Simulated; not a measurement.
# CaPt: one candidate of a structure search, part 2 of 3

Where does this trial cell of CaPt go when cell and atoms are let free?

DFT PBE, scalar-relativistic, plane waves, PAW. The steps go on from the part before.

## Step 3: Coarse relaxation

input.yaml

```yaml
crystal:
  lattice:
    - [4.143294, 0.0, 0.0]
    - [-0.296293, 4.132687, 0.0]
    - [0.0, 0.0, 14.0]
  atoms:
    - { symbol: Ca, position: [0.0, 0.0, 0.5] }
    - { symbol: Pt, position: [0.5, 0.5, 0.5] }
  periodic: [true, true, false]
basis:
  ecutwfc: 420
kpoints:
  mp_grid: { grid: [4, 4, 1] }
hamiltonian:
  xc: pbe
scf:
  occupations: { method: gaussian, width: 0.1 }
  lower_state_search: "off"
output:
  forces: true
  stress: true
  eigenvalues: true
relax:
  adjacent_minimum: "off"
  f_tol: 0.04
  max_steps: 70
  cell: { stress_2d_tol: 0.16 }
```

On the command line:

```bash
dft run input.yaml --threads 1 --pin off --max-ram 2048MiB --backend cpu --events-out ev --progress --plain --runs-dir out
```

Log:

```text
Warning: crystal.periodic: the lattice vector that does not repeat stood 0.000° off the slab's normal, 14.000 Å along it as the deck builds it. The run solves the slab on a vector along the normal, 23.800 Å long, with every atom where it was (on the deck's vector they left 14.00 Å outside them, and the widest stretch free of ions among them is 0.00 Å). A fractional position that the run reports is one of the run's cell, which starts as this one, and not of the deck's: it goes into a deck with that cell's vectors. The slab on that cell runs as it stands in a deck that lists each atom with its symbol and moment, types crystal.periodic and leaves out crystal.checkpoint, crystal.saddle_side, crystal.structure_sha256, crystal.space_group, crystal.setting, crystal.reduce_to_primitive, crystal.supercell, crystal.defects and each atom's wyckoff. Where those keys changed the vectors of the plane, lay the indices of each lattice_plane and lattice_line anew on these rows. Along the normal they count this vector already. An outside_sphere can name other atoms there (type this run's as sites). In the order of the run's atom list the slab is: crystal.lattice: [[4.143294, 0.0, 0.0], [-0.296293, 4.132687, 0.0], [0.0, -0.0, 23.8]]; position: [0.0, 0.0, 0.2941176470588235]; position: [0.5, 0.5000000000000001, 0.2941176470588235];
Warning: RAYON_NUM_THREADS=1 ignored (pool sized by the plan → 1); use --threads N
crystal.periodic: the lattice vector that does not repeat stood 0.000° off the slab's normal, 14.000 Å along it as the deck builds it. The run solves the slab on a vector along the normal, 23.800 Å long, with every atom where it was (on the deck's vector they left 14.00 Å outside them, and the widest stretch free of ions among them is 0.00 Å). A fractional position that the run reports is one of the run's cell, which starts as this one, and not of the deck's: it goes into a deck with that cell's vectors. The slab on that cell runs as it stands in a deck that lists each atom with its symbol and moment, types crystal.periodic and leaves out crystal.checkpoint, crystal.saddle_side, crystal.structure_sha256, crystal.space_group, crystal.setting, crystal.reduce_to_primitive, crystal.supercell, crystal.defects and each atom's wyckoff. Where those keys changed the vectors of the plane, lay the indices of each lattice_plane and lattice_line anew on these rows. Along the normal they count this vector already. An outside_sphere can name other atoms there (type this run's as sites). In the order of the run's atom list the slab is: crystal.lattice: [[4.143294, 0.0, 0.0], [-0.296293, 4.132687, 0.0], [0.0, -0.0, 23.8]]; position: [0.0, 0.0, 0.2941176470588235]; position: [0.5, 0.5000000000000001, 0.2941176470588235];
Engine: dft, aarch64-unknown-linux-gnu
Pseudopotentials: kind: paw
Pseudopotential: Ca, paw, valence charge 10, recommended cutoff 420 eV (normal), Ca.paw
Pseudopotential: Pt, paw, valence charge 18, recommended cutoff 420 eV (normal), Pt.paw
Functional definition: PBE
  parameter kappa = 0.804
  parameter beta = 0.06672455060314922
  exchange = pbe_x(kappa = kappa, mu = beta*pi^2/3)
  correlation = pbe_c(beta = beta)
Crystal: 2 atoms, lattice volume = 407.526 Å³
Basis set: ecut = 420 eV, 7901 PW (Γ), exchange–correlation on 60×60×320 points (8 copies of the dense FFT grid, shifted against one another)
Bands: 18, of which v1, the nominal top of the filled ones, is band 14 counted from 1 (13 counted from 0)
Symmetry: 8 space group operations
Space group: Cmmm (ITA 65), of the structure as read, at distance tolerance 7.4e-5 Å
k-points: 7 of 16
Non-local potential: Ca, projectors of the file, l = 0: 3, l = 1: 2, l = 2: 2
Non-local potential: Pt, projectors of the file, l = 0: 3, l = 1: 2, l = 2: 2, l = 3: 1
PAW form: soft (Blöchl's): semilocal exchange-correlation on the pseudo side does not see the compensation charge
PAW one-centre angular grid: Ca, 110 points (default); XC on 64 Gauss nodes
PAW one-centre angular grid: Pt, 590 points (default); XC on 64 Gauss nodes
Initial density: superposition of atomic densities (neutral atoms: chi_scale 0, normalization atom), corrected by the library's trained network
Initial wavefunctions: pseudopotential atomic-orbital guess
Functional: x = pbe(κ = 0.804, μ = 0.2195149727645171), c = pbe(β = 0.06672455060314922)
SCF iter   1: F=—  HF=-14339.857504 eV  |F-HF|=—  |Δ(HF+E_count)|=         —  Δρ=2.26e-3  dr2=4.64e-2  ethr=1.77e-3  ⟨swp⟩=18.0  Hψ=1110  notcnv=0
preconditioner: auto → Resta (q_TF=auto, 1.746 Å⁻¹)  ε∞=3.4  [insulator: Δε(μ)=0.777 eV  Ē_g=4.089 eV  σ=0.100 eV  W_gap=1.00  n_scr=40 (ndim 8)  ℏωp=6.4 eV  f_vac=0.803  D(μ)=0.00/eV (n_scr^D=0)  ε∞_Penn≈3.4  vacuum switching on, ρ_ref=1.2e-3 e/Å³]
SCF iter   2: F=—  HF=-14339.856324 eV  |F-HF|=—  |Δ(HF+E_count)|=   1.18e-3  Δρ=1.74e-3  dr2=2.26e-2  ethr=1.66e-4  ⟨swp⟩=2.7  Hψ=278  notcnv=0
SCF iter   3: F=—  HF=-14339.852613 eV  |F-HF|=—  |Δ(HF+E_count)|=   3.71e-3  Δρ=5.91e-4  dr2=4.57e-3  ethr=8.08e-5  ⟨swp⟩=2.6  Hψ=184  notcnv=0
SCF iter   4: F=—  HF=-14339.851722 eV  |F-HF|=—  |Δ(HF+E_count)|=   8.91e-4  Δρ=2.69e-4  dr2=8.59e-4  ethr=1.63e-5  ⟨swp⟩=2.6  Hψ=218  notcnv=0
SCF iter   5: F=—  HF=-14339.851624 eV  |F-HF|=—  |Δ(HF+E_count)|=   9.82e-5  Δρ=7.51e-5  dr2=4.96e-5  ethr=3.07e-6  ⟨swp⟩=3.4  Hψ=221  notcnv=0
SCF iter   6: F=—  HF=-14339.851711 eV  |F-HF|=—  |Δ(HF+E_count)|=   8.70e-5  Δρ=2.37e-5  dr2=3.37e-6  ethr=1.77e-7  ⟨swp⟩=2.7  Hψ=197  notcnv=0
SCF iter   7: F=—  HF=-14339.851710 eV  |F-HF|=—  |Δ(HF+E_count)|=   1.25e-6  Δρ=7.43e-6  dr2=3.99e-7  ethr=1.20e-8  ⟨swp⟩=2.4  Hψ=204  notcnv=0
iter 8 did not close the SCF: its close was put off until two iterations running show no level that it waits for move by more than its bar (scf_convergence_deferred on its scf_iter line)
SCF iter   8: F=-14339.851710 eV  HF=-14339.851710 eV  |F-HF|=1.09e-8  |Δ(HF+E_count)|=   5.93e-9  Δρ=9.70e-7  dr2=3.97e-9  ethr=3.57e-10  ⟨swp⟩=30.9  Hψ=946  notcnv=0
iter 9 did not close the SCF: its close was put off until two iterations running show no level that it waits for move by more than its bar (scf_convergence_deferred on its scf_iter line)
SCF iter   9: F=-14339.851710 eV  HF=-14339.851710 eV  |F-HF|=1.68e-9  |Δ(HF+E_count)|=   1.31e-8  Δρ=5.79e-7  dr2=2.14e-9  ethr=1.42e-11  ⟨swp⟩=2.6  Hψ=447  notcnv=0
SCF iter  10: F=-14339.851710 eV  HF=-14339.851710 eV  |F-HF|=1.75e-10  |Δ(HF+E_count)|=  1.58e-10  Δρ=1.76e-7  dr2=2.30e-10  ethr=7.64e-12  ⟨swp⟩=2.9  Hψ=408  notcnv=0
SCF 1 converged in 10 iterations: F = -14339.851710 eV  dr2 = 2.30e-10
relax step   1: F+E_penalty+E_count = -14339.85170956 eV  Δ(F+E_penalty+E_count) = +0.000e0 eV  max|allowed force component| = 1.026e-29 eV/Å  Δτ_max = 0.0000 Å  P = -1.978 N/m  Ω = 407.526 Å³  fix = [c, alpha, beta]  reactions: c +0.000 N/m  (10 SCF iters, dr2 threshold 1.00e-7 eV, accepted)
Crystal: 2 atoms, lattice volume = 386.906 Å³
Basis set: ecut = 420 eV, 7587 PW (Γ), exchange–correlation on 60×60×320 points (8 copies of the dense FFT grid, shifted against one another)
Initial density: handed on by an earlier stage of this run
Initial wavefunctions: those handed on with the density
iter 1 solved again at ethr=4.73e-5 eV; its pass at ethr=3.10e-3 eV (dr2=1.32e-2 eV) is discarded
SCF iter   1: F=—  HF=-14339.950124 eV  |F-HF|=—  |Δ(HF+E_count)|=         —  Δρ=1.39e-3  dr2=1.48e-2  ethr=4.73e-5  ⟨swp⟩=3.4  Hψ=1122  notcnv=0
preconditioner: auto → Resta (q_TF=auto, 1.761 Å⁻¹)  ε∞=3.4  [insulator: Δε(μ)=0.604 eV  Ē_g=4.203 eV  σ=0.100 eV  W_gap=1.00  n_scr=40 (ndim 8)  ℏωp=6.5 eV  f_vac=0.797  D(μ)=0.00/eV (n_scr^D=0)  ε∞_Penn≈3.4  vacuum switching on, ρ_ref=1.3e-3 e/Å³]
SCF iter   2: F=—  HF=-14339.947384 eV  |F-HF|=—  |Δ(HF+E_count)|=   2.74e-3  Δρ=9.05e-4  dr2=6.55e-3  ethr=4.73e-5  ⟨swp⟩=2.3  Hψ=193  notcnv=0
SCF iter   3: F=—  HF=-14339.946290 eV  |F-HF|=—  |Δ(HF+E_count)|=   1.09e-3  Δρ=3.84e-4  dr2=1.66e-3  ethr=2.34e-5  ⟨swp⟩=2.7  Hψ=178  notcnv=0
SCF iter   4: F=—  HF=-14339.945730 eV  |F-HF|=—  |Δ(HF+E_count)|=   5.60e-4  Δρ=9.80e-5  dr2=2.03e-4  ethr=5.92e-6  ⟨swp⟩=2.6  Hψ=179  notcnv=0
SCF iter   5: F=—  HF=-14339.945653 eV  |F-HF|=—  |Δ(HF+E_count)|=   7.70e-5  Δρ=3.67e-5  dr2=1.62e-5  ethr=7.25e-7  ⟨swp⟩=2.7  Hψ=202  notcnv=0
SCF iter   6: F=—  HF=-14339.945744 eV  |F-HF|=—  |Δ(HF+E_count)|=   9.11e-5  Δρ=5.56e-6  dr2=2.82e-7  ethr=5.78e-8  ⟨swp⟩=3.1  Hψ=213  notcnv=0
SCF iter   7: F=-14339.945744 eV  HF=-14339.945744 eV  |F-HF|=3.13e-8  |Δ(HF+E_count)|=   8.44e-8  Δρ=1.09e-6  dr2=6.29e-9  ethr=7.14e-10  ⟨swp⟩=11.1  Hψ=763  notcnv=0
SCF 2 converged in 7 iterations: F = -14339.945744 eV  dr2 = 6.29e-9
relax step   2: F+E_penalty+E_count = -14339.94574433 eV  Δ(F+E_penalty+E_count) = -9.403e-2 eV  max|allowed force component| = 5.680e-29 eV/Å  Δτ_max = 0.0000 Å  P = -0.825 N/m  Ω = 386.906 Å³  energy of the carried Pulay correction = +3.702e-4 eV  fix = [c, alpha, beta]  reactions: c +0.000 N/m  (7 SCF iters, dr2 threshold 2.00e-7 eV, accepted)
Crystal: 2 atoms, lattice volume = 367.552 Å³
Basis set: ecut = 420 eV, 7239 PW (Γ), exchange–correlation on 60×60×320 points (8 copies of the dense FFT grid, shifted against one another)
iter 1 solved again at ethr=6.20e-5 eV; its pass at ethr=3.10e-3 eV (dr2=1.74e-2 eV) is discarded
SCF iter   1: F=—  HF=-14339.977711 eV  |F-HF|=—  |Δ(HF+E_count)|=         —  Δρ=1.68e-3  dr2=1.81e-2  ethr=6.20e-5  ⟨swp⟩=2.9  Hψ=1177  notcnv=0
preconditioner: auto → Resta (q_TF=auto, 1.776 Å⁻¹)  ε∞=3.3  [insulator: Δε(μ)=0.657 eV  Ē_g=4.440 eV  σ=0.100 eV  W_gap=1.00  n_scr=32 (ndim 8)  ℏωp=6.7 eV  f_vac=0.797  D(μ)=0.00/eV (n_scr^D=0)  ε∞_Penn≈3.3  vacuum switching on, ρ_ref=1.4e-3 e/Å³]
SCF iter   2: F=—  HF=-14339.973824 eV  |F-HF|=—  |Δ(HF+E_count)|=   3.89e-3  Δρ=9.79e-4  dr2=6.95e-3  ethr=6.20e-5  ⟨swp⟩=2.3  Hψ=203  notcnv=0
SCF iter   3: F=—  HF=-14339.972495 eV  |F-HF|=—  |Δ(HF+E_count)|=   1.33e-3  Δρ=5.29e-4  dr2=2.07e-3  ethr=2.48e-5  ⟨swp⟩=2.4  Hψ=180  notcnv=0
SCF iter   4: F=—  HF=-14339.971866 eV  |F-HF|=—  |Δ(HF+E_count)|=   6.29e-4  Δρ=1.14e-4  dr2=1.01e-4  ethr=7.38e-6  ⟨swp⟩=2.9  Hψ=214  notcnv=0
SCF iter   5: F=—  HF=-14339.971963 eV  |F-HF|=—  |Δ(HF+E_count)|=   9.69e-5  Δρ=3.12e-5  dr2=6.32e-6  ethr=3.59e-7  ⟨swp⟩=3.3  Hψ=240  notcnv=0
SCF iter   6: F=—  HF=-14339.971961 eV  |F-HF|=—  |Δ(HF+E_count)|=   1.54e-6  Δρ=1.48e-5  dr2=9.13e-7  ethr=2.26e-8  ⟨swp⟩=3.1  Hψ=243  notcnv=0
iter 7 did not close the SCF: its close was put off until two iterations running show no level that it waits for move by more than its bar (scf_convergence_deferred on its scf_iter line)
SCF iter   7: F=-14339.971961 eV  HF=-14339.971961 eV  |F-HF|=2.75e-8  |Δ(HF+E_count)|=   1.18e-7  Δρ=3.84e-6  dr2=4.58e-8  ethr=7.14e-10  ⟨swp⟩=12.6  Hψ=797  notcnv=0
iter 8 did not close the SCF: its close was put off until two iterations running show no level that it waits for move by more than its bar (scf_convergence_deferred on its scf_iter line)
SCF iter   8: F=-14339.971961 eV  HF=-14339.971961 eV  |F-HF|=5.62e-9  |Δ(HF+E_count)|=   3.98e-8  Δρ=3.97e-7  dr2=8.90e-10  ethr=1.64e-10  ⟨swp⟩=3.6  Hψ=501  notcnv=0
SCF iter   9: F=-14339.971961 eV  HF=-14339.971961 eV  |F-HF|=4.02e-10  |Δ(HF+E_count)|=   5.39e-9  Δρ=8.61e-8  dr2=5.25e-11  ethr=3.18e-12  ⟨swp⟩=2.4  Hψ=387  notcnv=0
SCF 3 converged in 9 iterations: F = -14339.971961 eV  dr2 = 5.25e-11
relax step   3: F+E_penalty+E_count = -14339.97196123 eV  Δ(F+E_penalty+E_count) = -2.622e-2 eV  max|allowed force component| = 4.733e-30 eV/Å  Δτ_max = 0.0000 Å  P = +0.679 N/m  Ω = 367.552 Å³  energy of the carried Pulay correction = +7.348e-4 eV  fix = [c, alpha, beta]  reactions: c +0.000 N/m  (9 SCF iters, dr2 threshold 2.00e-7 eV, accepted)
Crystal: 2 atoms, lattice volume = 375.105 Å³
Basis set: ecut = 420 eV, 7355 PW (Γ), exchange–correlation on 60×60×320 points (8 copies of the dense FFT grid, shifted against one another)
iter 1 solved again at ethr=8.78e-6 eV; its pass at ethr=3.10e-3 eV (dr2=2.46e-3 eV) is discarded
SCF iter   1: F=—  HF=-14339.978623 eV  |F-HF|=—  |Δ(HF+E_count)|=         —  Δρ=6.00e-4  dr2=2.60e-3  ethr=8.78e-6  ⟨swp⟩=2.3  Hψ=969  notcnv=0
preconditioner: auto → Resta (q_TF=auto, 1.770 Å⁻¹)  ε∞=3.3  [insulator: Δε(μ)=0.731 eV  Ē_g=4.393 eV  σ=0.100 eV  W_gap=1.00  n_scr=40 (ndim 8)  ℏωp=6.6 eV  f_vac=0.802  D(μ)=0.00/eV (n_scr^D=0)  ε∞_Penn≈3.3  vacuum switching on, ρ_ref=1.4e-3 e/Å³]
SCF iter   2: F=—  HF=-14339.978087 eV  |F-HF|=—  |Δ(HF+E_count)|=   5.36e-4  Δρ=3.52e-4  dr2=1.03e-3  ethr=8.78e-6  ⟨swp⟩=2.1  Hψ=171  notcnv=0
SCF iter   3: F=—  HF=-14339.977885 eV  |F-HF|=—  |Δ(HF+E_count)|=   2.02e-4  Δρ=1.65e-4  dr2=2.76e-4  ethr=3.67e-6  ⟨swp⟩=2.3  Hψ=181  notcnv=0
SCF iter   4: F=—  HF=-14339.977814 eV  |F-HF|=—  |Δ(HF+E_count)|=   7.11e-5  Δρ=6.87e-5  dr2=5.11e-5  ethr=9.84e-7  ⟨swp⟩=2.6  Hψ=207  notcnv=0
SCF iter   5: F=—  HF=-14339.977892 eV  |F-HF|=—  |Δ(HF+E_count)|=   7.82e-5  Δρ=3.49e-5  dr2=5.52e-6  ethr=1.83e-7  ⟨swp⟩=3.3  Hψ=225  notcnv=0
SCF iter   6: F=—  HF=-14339.977889 eV  |F-HF|=—  |Δ(HF+E_count)|=   2.66e-6  Δρ=8.34e-6  dr2=3.25e-7  ethr=1.97e-8  ⟨swp⟩=2.7  Hψ=210  notcnv=0
SCF iter   7: F=-14339.977889 eV  HF=-14339.977889 eV  |F-HF|=1.29e-9  |Δ(HF+E_count)|=   7.07e-9  Δρ=3.13e-6  dr2=3.28e-8  ethr=7.14e-10  ⟨swp⟩=10.7  Hψ=714  notcnv=0
SCF 4 converged in 7 iterations: F = -14339.977889 eV  dr2 = 3.28e-8
relax step   4: F+E_penalty+E_count = -14339.97788900 eV  Δ(F+E_penalty+E_count) = -5.928e-3 eV  max|allowed force component| = 0.000e0 eV/Å  Δτ_max = 0.0000 Å  P = -0.007 N/m  Ω = 375.105 Å³  energy of the carried Pulay correction = +5.901e-4 eV  fix = [c, alpha, beta]  reactions: c +0.000 N/m  (7 SCF iters, dr2 threshold 2.00e-7 eV, accepted)
Basis set: ecut = 420 eV, 7355 PW (Γ), exchange–correlation on 54×54×320 points (8 copies of the dense FFT grid, shifted against one another)
Initial wavefunctions: pseudopotential atomic-orbital guess (no wavefunctions were taken with the density)
iter 1 solved again at ethr=1.21e-5 eV; its pass at ethr=3.10e-3 eV (dr2=3.40e-3 eV) is discarded
SCF iter   1: F=—  HF=-14339.977162 eV  |F-HF|=—  |Δ(HF+E_count)|=         —  Δρ=6.19e-5  dr2=2.19e-6  ethr=1.21e-5  ⟨swp⟩=3.4  Hψ=1456  notcnv=0
eigensolver tolerance schedule: the retry pair's looser diagonalisation over-reported the residual by 1548.66 of it (diagonalisation noise at an unbounded share of the residual, at the tolerance the schedule requests for it); recorded, not acted on — ethr = c·dr2/N_el stays at c = 1.0e-1
preconditioner: auto → Resta (q_TF=auto, 1.770 Å⁻¹)  ε∞=3.3  [insulator: Δε(μ)=0.711 eV  Ē_g=4.379 eV  σ=0.100 eV  W_gap=1.00  n_scr=40 (ndim 8)  ℏωp=6.6 eV  f_vac=0.801  D(μ)=0.00/eV (n_scr^D=0)  ε∞_Penn≈3.3  vacuum switching on, ρ_ref=1.4e-3 e/Å³]
SCF iter   2: F=—  HF=-14339.977235 eV  |F-HF|=—  |Δ(HF+E_count)|=   7.25e-5  Δρ=3.09e-5  dr2=5.25e-7  ethr=7.83e-9  ⟨swp⟩=4.6  Hψ=379  notcnv=0
SCF iter   3: F=—  HF=-14339.977235 eV  |F-HF|=—  |Δ(HF+E_count)|=   6.45e-7  Δρ=6.70e-6  dr2=2.62e-7  ethr=1.87e-9  ⟨swp⟩=2.7  Hψ=248  notcnv=0
SCF iter   4: F=—  HF=-14339.977235 eV  |F-HF|=—  |Δ(HF+E_count)|=   4.01e-8  Δρ=1.96e-6  dr2=6.16e-9  ethr=9.34e-10  ⟨swp⟩=2.9  Hψ=199  notcnv=0
SCF iter   5: F=—  HF=-14339.977235 eV  |F-HF|=—  |Δ(HF+E_count)|=   1.95e-9  Δρ=6.36e-7  dr2=6.39e-10  ethr=2.20e-11  ⟨swp⟩=4.1  Hψ=282  notcnv=0
SCF iter   6: F=-14339.977235 eV  HF=-14339.977235 eV  |F-HF|=3.51e-10  |Δ(HF+E_count)|=   1.13e-9  Δρ=1.50e-7  dr2=4.36e-11  ethr=1.00e-12  ⟨swp⟩=13.1  Hψ=793  notcnv=0
SCF 5 converged in 6 iterations: F = -14339.977235 eV  dr2 = 4.36e-11
relax step   5: F+E_penalty+E_count = -14339.97723543 eV  Δ(F+E_penalty+E_count) = +6.536e-4 eV  max|allowed force component| = 5.680e-29 eV/Å  Δτ_max = 0.0000 Å  P = -0.007 N/m  Ω = 375.105 Å³  fix = [c, alpha, beta]  reactions: c +0.000 N/m  stress off target by 1.38e-1 N/m on what of the cell is left free  SCF on the basis re-selected at this cell (its energy is not comparable with the rows above)  (6 SCF iters)
basis re-selected at this cell: Δ(F+E_penalty+E_count) = +6.536e-4 eV, ΔP = +0.001 N/m vs the last step (what re-selecting the basis moved, of the pressure what is left beyond the Pulay correction that the steps carried, after the strain that the cell walked since its last selection, with what the two solves' SCF thresholds leave and, on support functions, any second-order correction that the steps lacked; it is no measure of the basis error at this ecutwfc). The dense FFT grid was sized anew with the basis: this SCF ran on 27×27×160 points, the steps before it on 30×30×160, so part of this shift can come from that change (see relax.cell in the input reference). This SCF's stress stands 1.38e-1 N/m from its target on what of the cell is left free (relax.cell.stress_2d_tol is 1.60e-1 N/m) and its largest allowed force component is 5.68e-29 eV/Å (relax.f_tol is 4.00e-2 eV/Å): within both
SCF converged after 6 iterations
Free energy (F): -14339.977235 eV
Harris-Foulkes:  -14339.977235 eV  (|F-HF|=3.51e-10)
Internal energy: -14339.977235 eV  (E = F + TS)
E sigma→0 (E₀):  -14339.977235 eV
Entropy (-TS):   -0.000000 eV (-0.000 meV/atom)
Fermi energy:    -4.264574 eV
--- Per-component energies (eV) ---
  E_band       = -839.056953
  E_kinetic    = 922.040309
  E_local      = -27104.044718  (includes V_loc(G=0)·N_el)
  E_nonlocal   = 265.950403
  E_hartree    = 12954.307020
  E_xc         = -399.138345
  E_vxc        = -473.785963  (∫ρ·V_xc dr)
  E_paw        = -10314.580748  (= ΣΔE_a)
  E_vpaw       = -357.831973  (= ΣTr[D̂ρ^β])
  E_aug_tail   = 0.000192  (compensation charges beyond the density's cutoff)
  E_ewald      = 9335.488652
  E_smearing   = -0.000000  (= −TS)
  E_closure    = -0.000000  (closes the sum)
  Σ components = -14339.977235   (vs F -14339.977235, Δ=0.00e0)
--- Forces (eV/Å), atoms counted from 1 ---
  atom   1  Ca    -0.00000000     0.00000000     0.00000000
  atom   2  Pt     0.00000000     0.00000000     0.00000000
  max |Σ_I F_I| component: 8.84e-29 eV/Å
--- 2D stress c σ (N/m, compression-positive) ---
       -0.016041       0.131405       0.000000
        0.131405       0.002801       0.000000
        0.000000       0.000000       0.000000
  P = ½ c Tr σ = -0.0066 N/m
--- Band table (eV; the first three rows and the last of 7) ---
  k-point 0: bands = ["-100.3887", "-54.7706", "-54.7619", "-54.4914", "-44.6192", "-25.7706", "-25.5771", "-25.5751", "-7.9604", "-6.7206", "-6.1835", "-5.1464", "-5.1351", "-5.1153", "-2.7882", "-0.9478 (-0.9482°)", "0.1610", "0.2477"]
  k-point 1: bands = ["-100.3887", "-54.7716", "-54.7626", "-54.4913", "-44.6150", "-25.7682", "-25.6268", "-25.5860", "-7.1919", "-6.2488", "-5.8444", "-5.3075", "-5.0516", "-5.0131", "-2.4893", "-1.0254 (-1.0254°)", "-0.5596", "0.3020"]
  k-point 2: bands = ["-100.3887", "-54.7728", "-54.7631", "-54.4912", "-44.6108", "-25.7658", "-25.6767", "-25.5960", "-6.3218", "-5.4593", "-5.4135", "-4.9689", "-4.8893", "-4.6200", "-3.9093", "-2.2352", "-0.8549", "-0.5460"]
  k-point 6: bands = ["-100.3887", "-54.7733", "-54.7647", "-54.4910", "-44.6112", "-25.7582", "-25.6379", "-25.6371", "-6.1775", "-5.6712", "-5.6554", "-5.6534", "-4.8811", "-4.6630", "-1.6637", "-1.5886", "-0.1550", "0.3452"]
  ° read free of the cell's end (the report's vacuum.weakly_bound_levels)
--- Relaxed structure (4 steps of the walk, 4 accepted, 1 SCFs on fresh bases) ---
  F+E_penalty+E_count = -14339.97723543 eV   max|allowed force component| = 5.680e-29 eV/Å   (the final SCF, on the basis selected at the relaxed cell)
  cell:  # Å, volume = 375.1047 Å³
    - [3.9680119605195356, 0.12670626396409984, 0.0]
    - [-0.15737645774937611, 3.966913919749216, 0.0]
    - [0.0, 0.0, 23.8]
  atoms:
    - { symbol: Ca, position: [3.219621120312154e-34, -3.728189684451468e-34, 0.2941176470588235] }
    - { symbol: Pt, position: [0.5000000000000001, 0.5000000000000002, 0.2941176470588235] }
```

Wall time 20 s (1 thread of Arm Neoverse V2, shared host); peak memory 0.49 GiB.

Step by step:

| step | energy from step 1 (eV/cell) | largest force component (eV/Å) | area (Å²) |
| --- | --- | --- | --- |
| 1 | 0.0000 | 0.0000 | 17.123 |
| 2 | -0.0940 | 0.0000 | 16.257 |
| 3 | -0.1203 | 0.0000 | 15.443 |
| 4 | -0.1262 | 0.0000 | 15.761 |
| 5 | -0.1255 | 0.0000 | 15.761 |

Step 1 is the start. The plane-wave basis is chosen anew at step 5, where the geometry repeats and the energy can jump. The program itself set the box along c to 23.8 Å, to cut off the images.

|  | before | after |
| --- | --- | --- |
| a (Å) | 4.143 | 3.970 |
| b (Å) | 4.143 | 3.970 |
| γ (°) | 94.1 | 90.4 |
| area (Å²/atom) | 8.56 | 7.88 |
| thickness between outermost nuclei (Å) | 0.00 | 0.00 |
| shortest distance (Å) | 2.823 | 2.796 |
| layer group | cmmm (No. 47) | cmmm (No. 47) |

(Continued in part 3 of 3.)
